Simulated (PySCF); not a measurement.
# C4H7BSe: NMR shieldings, spin-spin couplings, relativistic core levels

Wanted: NMR shieldings, spin-spin couplings, relativistic core levels for C4H7BSe (`B[C@@H]1C=C[Se]C1`).

Computed with PySCF 2.14.0 and routines of our own; the level stands in each step. Atoms count from 0.

### 1 The system as given

13 atoms, charge 0, multiplicity 1; geometry from: GFN2-xTB.

### 2 Optimising the geometry at PBE0-D3(BJ)/def2-SVP

The job: settings as JSON, then the geometry in Å.

```
{"job": {"xc": "PBE0", "basis": "def2-SVP", "d3": "d3bj", "grid": 1, "maxiter": 30, "shake": 0.01, "kind": "geom"}, "charge": 0, "multiplicity": 1}
B      1.688790    -0.213940     0.653600
C      0.509230     0.008180    -0.407890
C     -0.339300     1.119400     0.191010
C     -1.597500     0.951050     0.277830
Se    -2.282650    -0.693910    -0.408960
C     -0.386420    -1.201330    -0.663560
H      1.642170    -1.078020     1.407560
H      2.542900     0.606320     0.703750
H      0.890010     0.402500    -1.342180
H      0.168460     2.023910     0.532760
H     -2.347780     1.659860     0.675140
H     -0.178160    -2.011970     0.052530
H     -0.303920    -1.588950    -1.681920
```

Launch:

```console
> OMP_NUM_THREADS=1 python heavy_run.py task.json out
```

The driver reads the jobs from task.json and runs them one after another.

The program printed:

```text
step   0  E = -2582.05364967  max force = 0.100027
step   1  E = -2582.06331770  max force = 0.020823
step   2  E = -2582.06392623  max force = 0.006060
step   3  E = -2582.06398150  max force = 0.005979
step   4  E = -2582.06412957  max force = 0.002318
step   5  E = -2582.06419186  max force = 0.001213
step   6  E = -2582.06429708  max force = 0.001385
step   7  E = -2582.06445948  max force = 0.003548
step   8  E = -2582.06455234  max force = 0.001878
step   9  E = -2582.06479268  max force = 0.006965
step  10  E = -2582.06553398  max force = 0.012659
step  11  E = -2582.06608312  max force = 0.001498
step  12  E = -2582.06667087  max force = 0.007419
step  13  E = -2582.06778257  max force = 0.026457
step  14  E = -2582.06916524  max force = 0.017036
step  15  E = -2582.07059163  max force = 0.008513
step  16  E = -2582.07087839  max force = 0.005610
step  17  E = -2582.07105721  max force = 0.000887
step  18  E = -2582.07107917  max force = 0.000641
step  19  E = -2582.07108655  max force = 0.000406
optimisation converged
```

Run time: 2.3 min. Hardware: 1 thread of Arm Neoverse V2, shared host; peak memory 0.59 GiB.

The steps of the relaxation:

| step | energy from step 0 (eV) | largest force component (eV/Å) |
| --- | --- | --- |
| 0 | 0.0000 | 5.1436 |
| 1 | -0.2631 | 1.0708 |
| 2 | -0.2796 | 0.3116 |
| 3 | -0.2811 | 0.3075 |
| 4 | -0.2852 | 0.1192 |
| 5 | -0.2869 | 0.0624 |
| 6 | -0.2897 | 0.0712 |
| 7 | -0.2941 | 0.1824 |
| 8 | -0.2967 | 0.0966 |
| 9 | -0.3032 | 0.3582 |
| 10 | -0.3234 | 0.6510 |
| 11 | -0.3383 | 0.0770 |
| 12 | -0.3543 | 0.3815 |
| 13 | -0.3846 | 1.3605 |
| 14 | -0.4222 | 0.8760 |
| 15 | -0.4610 | 0.4378 |
| 16 | -0.4688 | 0.2885 |
| 17 | -0.4737 | 0.0456 |
| 18 | -0.4743 | 0.0330 |
| 19 | -0.4745 | 0.0209 |

Distances of close pairs at the start and the end, largest changes first:

| bond | before (Å) | after (Å) | change (Å) |
| --- | --- | --- | --- |
| C2–C3 | 1.272 | 1.356 | +0.084 |
| B0–H6 | 1.148 | 1.207 | +0.059 |
| C3–Se4 | 1.910 | 1.871 | -0.039 |
| B0–C1 | 1.602 | 1.568 | -0.034 |
| B0–H7 | 1.185 | 1.210 | +0.024 |
| C1–H8 | 1.083 | 1.098 | +0.015 |
| C3–H10 | 1.106 | 1.092 | -0.014 |
| C1–C2 | 1.521 | 1.511 | -0.010 |

The final coordinates are the input of the step that follows.

| at the end point | value |
| --- | --- |
| point group (found at 0.08 Å tolerance) | C1 |
| rotational constants (GHz, main isotopes) | 4.903, 1.999, 1.714 |
| dipole moment (D) | 1.65 |

### 3 NMR shieldings: PBE0/pcJ-1 Se:dyall-v2z, spin–orbit

The job: settings as JSON, then the geometry in Å.

```
{"job": {"kind": "hnmr", "xc": "PBE0", "basis": {"default": "pcJ-1", "Se": "dyall-v2z"}, "rel": "so"}, "charge": 0, "multiplicity": 1}
B      1.214814     0.048678     0.890670
C      0.636863    -0.106963    -0.558974
C     -0.163041     1.082142    -0.081257
C     -1.357183     0.774853     0.483676
Se    -1.880258    -1.013264     0.312890
C     -0.305148    -1.265806    -0.855105
H      0.757106    -0.599896     1.800027
H      2.122619     0.823750     1.085908
H      1.312490     0.131641    -1.390826
H      0.208626     2.107146    -0.133664
H     -2.020755     1.489409     0.975923
H      0.135799    -2.244651    -0.623423
H     -0.665728    -1.269598    -1.895148
```

Method: PBE0/pcJ-1 Se:dyall-v2z GIAO NMR shielding, X2C with spin-orbit coupling, screened-nuclear two-electron part, Gaussian nuclei, gas phase.

The program printed:

```text
spin-free SCF
coarse grid: 50536 points
cycle   1  E = -2610.8948305736  dE =  6.296e-01  |g| = 3.586e-01  |ddm| = 3.134e+00
cycle   2  E = -2610.8770730638  dE =  1.776e-02  |g| = 4.068e-01  |ddm| = 6.895e-01
cycle   3  E = -2610.9172838079  dE = -4.021e-02  |g| = 1.332e-01  |ddm| = 5.060e-01
cycle   4  E = -2610.9216437046  dE = -4.360e-03  |g| = 4.744e-02  |ddm| = 1.626e-01
cycle   5  E = -2610.9222060704  dE = -5.624e-04  |g| = 9.226e-03  |ddm| = 4.638e-02
cycle   6  E = -2610.9222253668  dE = -1.930e-05  |g| = 3.962e-03  |ddm| = 1.406e-02
cycle   7  E = -2610.9222291325  dE = -3.766e-06  |g| = 9.210e-04  |ddm| = 4.181e-03
final grid: 106720 points
cycle   8  E = -2610.9224096407  dE =  5.335e-08  |g| = 1.365e-03  |ddm| = 2.544e-03
cycle   9  E = -2610.9224090260  dE =  6.147e-07  |g| = 1.974e-03  |ddm| = 2.595e-03
cycle  10  E = -2610.9224099399  dE = -9.139e-07  |g| = 3.111e-04  |ddm| = 1.831e-03
cycle  11  E = -2610.9224099598  dE = -1.988e-08  |g| = 1.462e-04  |ddm| = 3.254e-04
cycle  12  E = -2610.9224099640  dE = -4.231e-09  |g| = 2.940e-05  |ddm| = 1.282e-04
converged SCF energy = -2610.9224099640
two-component SCF
cycle   1  E = -2610.8670744749  dE = -2.611e+03  |FDS-SDF| = 1.945e+01
cycle   2  E = -2610.9866426917  dE = -1.196e-01  |FDS-SDF| = 8.762e-02
cycle   3  E = -2610.9867568078  dE = -1.141e-04  |FDS-SDF| = 3.731e-03
cycle   4  E = -2610.9867659672  dE = -9.159e-06  |FDS-SDF| = 1.856e-03
cycle   5  E = -2610.9867673095  dE = -1.342e-06  |FDS-SDF| = 1.007e-03
cycle   6  E = -2610.9867679880  dE = -6.785e-07  |FDS-SDF| = 2.116e-04
cycle   7  E = -2610.9867680293  dE = -4.134e-08  |FDS-SDF| = 1.553e-04
cycle   8  E = -2610.9867680388  dE = -9.496e-09  |FDS-SDF| = 2.580e-05
converged, E = -2610.9867680388

Field gradients (au) and densities at the nuclei (bohr^-3)
atom        Vxx        Vyy        Vzz        centre      nuclear mean
  0 B     -0.2130    -0.2544     0.4674         70.899         70.898
  1 C      0.0416     0.2131    -0.2547        125.708        125.705
  2 C     -0.0796    -0.1460     0.2256        125.853        125.851
  3 C      0.0197     0.2863    -0.3060        125.984        125.982
  4 Se     0.9659     4.6845    -5.6503      36603.796      36555.547
  5 C     -0.1133    -0.1783     0.2916        125.806        125.804
  6 H     -0.0916    -0.1092     0.2008          0.454          0.454
  7 H     -0.0903    -0.1092     0.1994          0.455          0.455
  8 H     -0.1317    -0.1589     0.2905          0.471          0.471
  9 H     -0.1381    -0.1624     0.3005          0.467          0.467
 10 H     -0.1407    -0.1566     0.2973          0.465          0.465
 11 H     -0.1375    -0.1463     0.2838          0.473          0.473
 12 H     -0.1346    -0.1441     0.2787          0.476          0.476
without picture change
  4 Se                          -5.8306                     58352.388

Core orbital energies (eV)
atom   shell        mean    spread
  4 Se 1s       -12551.285   0.000
  4 Se 2s        -1627.572   0.000
  4 Se 3s         -222.167   0.000
  4 Se 4s          -20.906   0.000
  4 Se 2p1/2     -1458.318   0.000
  4 Se 2p3/2     -1416.695   0.056
  4 Se 3p1/2      -163.894   0.000
  4 Se 3p3/2      -157.927   0.201
  4 Se 3d3/2       -57.509   0.240
  4 Se 3d5/2       -56.610   0.310

Shielding tensors (ppm)
atom      isotropic    diamagn.    paramagn.     s11        s22        s33       span
  0 B        68.47      191.79     -123.33      15.01      56.68     133.71     118.71
  1 C       136.63      245.64     -109.01     103.85     130.65     175.41      71.56
  2 C        78.85      254.84     -175.99      -8.27     114.32     130.51     138.78
  3 C        11.96      254.00     -242.04    -101.37       4.66     132.59     233.96
  4 Se     1644.18     2875.22    -1231.04     976.74    1493.27    2462.54    1485.81
  5 C       149.58      244.18      -94.59     102.27     163.48     182.99      80.72
  6 H        27.39       28.76       -1.37      24.45      25.61      32.11       7.66
  7 H        27.06       29.50       -2.44      24.92      26.29      29.96       5.03
  8 H        28.12       29.83       -1.72      22.85      26.58      34.92      12.06
  9 H        26.39       30.53       -4.14      21.99      24.01      33.17      11.17
 10 H        22.92       29.14       -6.23      21.80      22.59      24.35       2.55
 11 H        27.60       28.86       -1.26      22.59      25.38      34.83      12.24
 12 H        27.62       29.07       -1.45      21.52      25.83      35.51      13.99
```

It took 3.1 min on 1 thread of Arm Neoverse V2, shared host; peak memory 1.7 GiB.

In short:

| quantity | value |
| --- | --- |
| energy from spin-orbit coupling | -0.0644 Eh |

Orbitals, density, ELF and potential are computed afterwards from the orbital file.

Frontier orbitals at PBE0/dyall-v2z+pcJ-1, with the share of their density that lies nearest to each atom:

| orbital | energy (eV) | lies on |
| --- | --- | --- |
| HOMO | -6.08 | Se4 53 %; C2 13 %; B0 8 % |
| LUMO | -1.39 | C3 31 %; B0 23 %; C2 10 % |

ELF in a plane through or near 4 of the atoms.

Values, 10 rows by 14 columns:
```
0.00 0.00 0.00 0.00 0.00 0.00 0.00 0.00 0.00 0.00 0.00 0.00 0.00 0.00
0.00 0.00 0.00 0.00 0.00 0.01 0.00 0.01 0.11 0.17 0.03 0.00 0.00 0.00
0.00 0.00 0.00 0.05 0.92 0.94 0.20 0.17 0.78 0.91 0.73 0.13 0.00 0.00
0.00 0.00 0.00 0.05 0.73 0.86 0.63 0.65 0.58 0.25 0.73 0.13 0.00 0.00
0.00 0.00 0.00 0.04 0.30 0.57 0.50 0.29 0.54 0.74 0.21 0.03 0.00 0.00
0.00 0.00 0.00 0.03 0.16 0.24 0.29 0.23 0.30 0.86 0.99 0.73 0.02 0.00
0.00 0.00 0.07 0.88 0.98 0.66 0.36 0.72 0.13 0.52 0.98 0.75 0.01 0.00
0.00 0.00 0.07 0.98 1.00 0.99 0.36 0.16 0.04 0.00 0.01 0.00 0.00 0.00
0.00 0.00 0.00 0.03 0.35 0.25 0.02 0.00 0.00 0.00 0.00 0.00 0.00 0.00
0.00 0.00 0.00 0.00 0.00 0.00 0.00 0.00 0.00 0.00 0.00 0.00 0.00 0.00
```
The map spans 9.6 Å across and 9.9 Å up, centred on the molecule. Atoms in the plane (x, y in Å): B0 (-0.8, -1.1), Se4 (1.1, 1.7), H7 (-1.7, -1.8), H11 (2.1, -0.6).

log10 of the density (e/Å³) in the same plane.

Ten even steps from '0' (-4.0) to '9' (1.5):
```
0000000000000000111111000000
0000000000000111111111000000
0000000011222223333321000000
0000001233443344444433210000
0000012345555455665544320000
0000013456666667777654321000
0000013456677778997755331000
0000123355667777997654331000
0000123345566666777655332100
0000123445555556677665432100
0000123455566666667776542100
0001234456677666666776542100
0001234567798665555555432100
0001235577766554433333220000
0001234566655443322222100000
0000123344443332211000000000
0000112233322211100000000000
0000000111111000000000000000
0000000000000000000000000000
0000000000000000000000000000
```
The map spans 9.6 Å across and 9.9 Å up, centred on the molecule. Atoms in the plane (x, y in Å): B0 (-0.8, -1.1), Se4 (1.1, 1.7), H7 (-1.7, -1.8), H11 (2.1, -0.6).

On the surface of density 0.002 e/bohr³ the electrostatic potential runs from -0.81 to 1.26 V.

### 4 Spin-spin couplings: PBE0/pcJ-1 Se:dyall-v2z, spin–orbit

The job, as its differences from that of step 3:

```diff
@@ -1,2 +1,2 @@
-{"job": {"kind": "hnmr", "xc": "PBE0", "basis": {"default": "pcJ-1", "Se": "dyall-v2z"}, "rel": "so"}, "charge": 0, "multiplicity": 1}
+{"job": {"kind": "hj", "xc": "PBE0", "basis": {"default": "pcJ-1", "Se": "dyall-v2z"}, "rel": "so", "atoms": [4]}, "charge": 0, "multiplicity": 1}
 B      1.214814     0.048678     0.890670
```

Method: PBE0/pcJ-1 Se:dyall-v2z indirect spin-spin coupling, X2C with spin-orbit coupling, screened-nuclear two-electron part, Gaussian nuclei, gas phase.

The program printed:

```text
spin-free SCF
coarse grid: 50536 points
cycle   1  E = -2610.8948305736  dE =  6.296e-01  |g| = 3.586e-01  |ddm| = 3.134e+00
cycle   2  E = -2610.8770730638  dE =  1.776e-02  |g| = 4.068e-01  |ddm| = 6.895e-01
cycle   3  E = -2610.9172838079  dE = -4.021e-02  |g| = 1.332e-01  |ddm| = 5.060e-01
cycle   4  E = -2610.9216437046  dE = -4.360e-03  |g| = 4.744e-02  |ddm| = 1.626e-01
cycle   5  E = -2610.9222060704  dE = -5.624e-04  |g| = 9.226e-03  |ddm| = 4.638e-02
cycle   6  E = -2610.9222253668  dE = -1.930e-05  |g| = 3.962e-03  |ddm| = 1.406e-02
cycle   7  E = -2610.9222291325  dE = -3.766e-06  |g| = 9.210e-04  |ddm| = 4.181e-03
final grid: 106720 points
cycle   8  E = -2610.9224096407  dE =  5.335e-08  |g| = 1.365e-03  |ddm| = 2.544e-03
cycle   9  E = -2610.9224090260  dE =  6.147e-07  |g| = 1.974e-03  |ddm| = 2.595e-03
cycle  10  E = -2610.9224099399  dE = -9.139e-07  |g| = 3.111e-04  |ddm| = 1.831e-03
cycle  11  E = -2610.9224099598  dE = -1.988e-08  |g| = 1.462e-04  |ddm| = 3.254e-04
cycle  12  E = -2610.9224099640  dE = -4.231e-09  |g| = 2.940e-05  |ddm| = 1.282e-04
converged SCF energy = -2610.9224099640
two-component SCF
cycle   1  E = -2610.8670744749  dE = -2.611e+03  |FDS-SDF| = 1.945e+01
cycle   2  E = -2610.9866426917  dE = -1.196e-01  |FDS-SDF| = 8.762e-02
cycle   3  E = -2610.9867568078  dE = -1.141e-04  |FDS-SDF| = 3.731e-03
cycle   4  E = -2610.9867659672  dE = -9.159e-06  |FDS-SDF| = 1.856e-03
cycle   5  E = -2610.9867673095  dE = -1.342e-06  |FDS-SDF| = 1.007e-03
cycle   6  E = -2610.9867679880  dE = -6.785e-07  |FDS-SDF| = 2.116e-04
cycle   7  E = -2610.9867680293  dE = -4.134e-08  |FDS-SDF| = 1.553e-04
cycle   8  E = -2610.9867680388  dE = -9.496e-09  |FDS-SDF| = 2.580e-05
converged, E = -2610.9867680388

Indirect spin-spin couplings
  i        j     bonds      J/Hz   K/1e19 T2/J   anisotropy/Hz
  4  77Se   0  11B    3       -1.08       -1.46        -4.1
  4  77Se   1  13C    2       -6.45      -11.14        17.9
  4  77Se   2  13C    2        0.41        0.71       -43.3
  4  77Se   3  13C    1     -156.71     -270.77       189.2
  4  77Se   5  13C    1      -58.56     -101.19        94.6
  4  77Se   6   1H    4        2.30        1.00        -6.2
  4  77Se   7   1H    4       -0.14       -0.06        -3.1
  4  77Se   8   1H    3       -0.34       -0.15        28.1
  4  77Se   9   1H    3        5.33        2.32        36.4
  4  77Se  10   1H    2       48.79       21.20       -17.4
  4  77Se  11   1H    2       31.28       13.59       -22.7
  4  77Se  12   1H    2        9.18        3.99       -18.7
```

It took 2.5 min on 1 thread of Arm Neoverse V2, shared host; peak memory 1.3 GiB.

Key values:

| quantity | value |
| --- | --- |
| energy from spin-orbit coupling | -0.0644 Eh |

### 5 Relativistic core levels: PBE0/pcJ-1 Se:dyall-v2z, spin–orbit

The job, as its differences from that of step 4:

```diff
@@ -1,2 +1,2 @@
-{"job": {"kind": "hj", "xc": "PBE0", "basis": {"default": "pcJ-1", "Se": "dyall-v2z"}, "rel": "so", "atoms": [4]}, "charge": 0, "multiplicity": 1}
+{"job": {"kind": "hxps", "xc": "PBE0", "basis": {"default": "pcJ-1", "Se": "dyall-v2z"}, "rel": "so", "holes": [[4, "3d"]]}, "charge": 0, "multiplicity": 1}
 B      1.214814     0.048678     0.890670
```

Level: PBE0/pcJ-1 Se:dyall-v2z core ionisation, delta-SCF with one localised hole, X2C with spin-orbit coupling, screened-nuclear two-electron part, Gaussian nuclei, gas phase.

The program printed:

```text
spin-free SCF
coarse grid: 50536 points
cycle   1  E = -2610.8948305736  dE =  6.296e-01  |g| = 3.586e-01  |ddm| = 3.134e+00
cycle   2  E = -2610.8770730638  dE =  1.776e-02  |g| = 4.068e-01  |ddm| = 6.895e-01
cycle   3  E = -2610.9172838079  dE = -4.021e-02  |g| = 1.332e-01  |ddm| = 5.060e-01
cycle   4  E = -2610.9216437046  dE = -4.360e-03  |g| = 4.744e-02  |ddm| = 1.626e-01
cycle   5  E = -2610.9222060704  dE = -5.624e-04  |g| = 9.226e-03  |ddm| = 4.638e-02
cycle   6  E = -2610.9222253668  dE = -1.930e-05  |g| = 3.962e-03  |ddm| = 1.406e-02
cycle   7  E = -2610.9222291325  dE = -3.766e-06  |g| = 9.210e-04  |ddm| = 4.181e-03
final grid: 106720 points
cycle   8  E = -2610.9224096407  dE =  5.335e-08  |g| = 1.365e-03  |ddm| = 2.544e-03
cycle   9  E = -2610.9224090260  dE =  6.147e-07  |g| = 1.974e-03  |ddm| = 2.595e-03
cycle  10  E = -2610.9224099399  dE = -9.139e-07  |g| = 3.111e-04  |ddm| = 1.831e-03
cycle  11  E = -2610.9224099598  dE = -1.988e-08  |g| = 1.462e-04  |ddm| = 3.254e-04
cycle  12  E = -2610.9224099640  dE = -4.231e-09  |g| = 2.940e-05  |ddm| = 1.282e-04
converged SCF energy = -2610.9224099640
two-component SCF
cycle   1  E = -2610.8670744749  dE = -2.611e+03  |FDS-SDF| = 1.945e+01
cycle   2  E = -2610.9866426917  dE = -1.196e-01  |FDS-SDF| = 8.762e-02
cycle   3  E = -2610.9867568078  dE = -1.141e-04  |FDS-SDF| = 3.731e-03
cycle   4  E = -2610.9867659672  dE = -9.159e-06  |FDS-SDF| = 1.856e-03
cycle   5  E = -2610.9867673095  dE = -1.342e-06  |FDS-SDF| = 1.007e-03
cycle   6  E = -2610.9867679880  dE = -6.785e-07  |FDS-SDF| = 2.116e-04
cycle   7  E = -2610.9867680293  dE = -4.134e-08  |FDS-SDF| = 1.553e-04
cycle   8  E = -2610.9867680388  dE = -9.496e-09  |FDS-SDF| = 2.580e-05
converged, E = -2610.9867680388

Field gradients (au) and densities at the nuclei (bohr^-3)
atom        Vxx        Vyy        Vzz        centre      nuclear mean
  0 B     -0.2130    -0.2544     0.4674         70.899         70.898
  1 C      0.0416     0.2131    -0.2547        125.708        125.705
  2 C     -0.0796    -0.1460     0.2256        125.853        125.851
  3 C      0.0197     0.2863    -0.3060        125.984        125.982
  4 Se     0.9659     4.6845    -5.6503      36603.796      36555.547
  5 C     -0.1133    -0.1783     0.2916        125.806        125.804
  6 H     -0.0916    -0.1092     0.2008          0.454          0.454
  7 H     -0.0903    -0.1092     0.1994          0.455          0.455
  8 H     -0.1317    -0.1589     0.2905          0.471          0.471
  9 H     -0.1381    -0.1624     0.3005          0.467          0.467
 10 H     -0.1407    -0.1566     0.2973          0.465          0.465
 11 H     -0.1375    -0.1463     0.2838          0.473          0.473
 12 H     -0.1346    -0.1441     0.2787          0.476          0.476
without picture change
  4 Se                          -5.8306                     58352.388

Core orbital energies (eV)
atom   shell        mean    spread
  4 Se 1s       -12551.285   0.000
  4 Se 2s        -1627.572   0.000
  4 Se 3s         -222.167   0.000
  4 Se 4s          -20.906   0.000
  4 Se 2p1/2     -1458.318   0.000
  4 Se 2p3/2     -1416.695   0.056
  4 Se 3p1/2      -163.894   0.000
  4 Se 3p3/2      -157.927   0.201
  4 Se 3d3/2       -57.509   0.240
  4 Se 3d5/2       -56.610   0.310

hole in 3d5/2 of atom 4
cycle   1  E = -2608.3682733749  dE = -2.608e+03  |FDS-SDF| = 2.085e+00
cycle   2  E = -2608.3785611315  dE = -1.029e-02  |FDS-SDF| = 2.285e+00
cycle   3  E = -2608.7232283632  dE = -3.447e-01  |FDS-SDF| = 1.659e-01
cycle   4  E = -2608.7234054943  dE = -1.771e-04  |FDS-SDF| = 1.427e-01
cycle   5  E = -2608.7285504863  dE = -5.145e-03  |FDS-SDF| = 1.267e-02
cycle   6  E = -2608.7285877138  dE = -3.723e-05  |FDS-SDF| = 9.080e-03
cycle   7  E = -2608.7286112709  dE = -2.356e-05  |FDS-SDF| = 1.410e-03
cycle   8  E = -2608.7286128529  dE = -1.582e-06  |FDS-SDF| = 5.529e-04
cycle   9  E = -2608.7286130321  dE = -1.792e-07  |FDS-SDF| = 1.720e-04
cycle  10  E = -2608.7286130490  dE = -1.689e-08  |FDS-SDF| = 8.902e-05
converged, E = -2608.7286130490

Core binding energies (eV)
atom   line    delta-SCF   -orbital   splitting
  4 Se 3d5/2      61.402      56.61       0.9
```

Wall time 1.8 min (1 thread of Arm Neoverse V2, shared host); peak memory 1.5 GiB.

From this job:

| quantity | value |
| --- | --- |
| energy from spin-orbit coupling | -0.0644 Eh |

(Part 1 of 2 ends here.)
